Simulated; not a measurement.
# TlF: the cost of one run

Computed with an electronic-structure code (DFT PBEsol, scalar-relativistic, plane waves, PAW, unless a step's input says otherwise).

2 further runs of the same task are left out: 1 that didn't finish, 1 set aside as unsound or not needed.

### Step 1. The starting structure

It takes space group Fmmm (No. 69, orthorhombic). Conventional cell: a = 5.180 Å, b = 5.495 Å, c = 6.080 Å, α = 90.00°, β = 90.00°, γ = 90.00°. Around Tl (site symmetry mmm) lie 4 F at 2.59 to 2.75 Å. F (site symmetry mmm) has 4 Tl at 2.59 to 2.75 Å as nearest neighbours.

As a file:

```cif
data_structure
_symmetry_space_group_name_H-M 'Fmmm'
_symmetry_Int_Tables_number 69
_cell_length_a 5.1800
_cell_length_b 5.4950
_cell_length_c 6.0800
_cell_angle_alpha 90.000
_cell_angle_beta 90.000
_cell_angle_gamma 90.000
_cell_volume 173.06
loop_
_atom_site_label
_atom_site_type_symbol
_atom_site_symmetry_multiplicity
_atom_site_Wyckoff_symbol
_atom_site_fract_x
_atom_site_fract_y
_atom_site_fract_z
_atom_site_occupancy
Tl1 Tl 4 a 0.00000 0.00000 0.00000 1
F1 F 4 b 0.50000 0.00000 0.00000 1
```

The structure comes from the Crystallography Open Database.

### Step 2. Another functional, on a distorted cell: LDA

Against the listed cell: strain xx, yy, zz, yz, xz, xy = +1.8, +1.8, +1.8, +0.0, +0.0, +0.0 %.

File input.yaml:

```yaml
crystal:
  lattice:
    - [0.0, 2.797037425, 3.0948112]
    - [2.6366977, 0.0, 3.0948112]
    - [2.6366977, 2.797037425, 0.0]
  atoms:
    - { symbol: Tl, position: [0.0, 0.0, 0.0] }
    - { symbol: F, position: [0.5, 0.5, 0.5] }
basis:
  ecutwfc: 420
kpoints:
  mp_grid: { grid: [8, 8, 8] }
hamiltonian:
  xc: lda
scf:
  occupations: { method: gaussian, width: 0.02 }
output:
  forces: true
  stress: true
  eigenvalues: true
  populations: true
```

Command:

```bash
$ dft run input.yaml --threads 1 --pin off --max-ram 1331MiB --backend cpu --events-out ev --progress --plain --runs-dir out
```

Q: Estimate wall time and peak memory on 1 thread of an x86-64 CPU, shared host.

About 8 s, with a peak of 0.35 GiB.
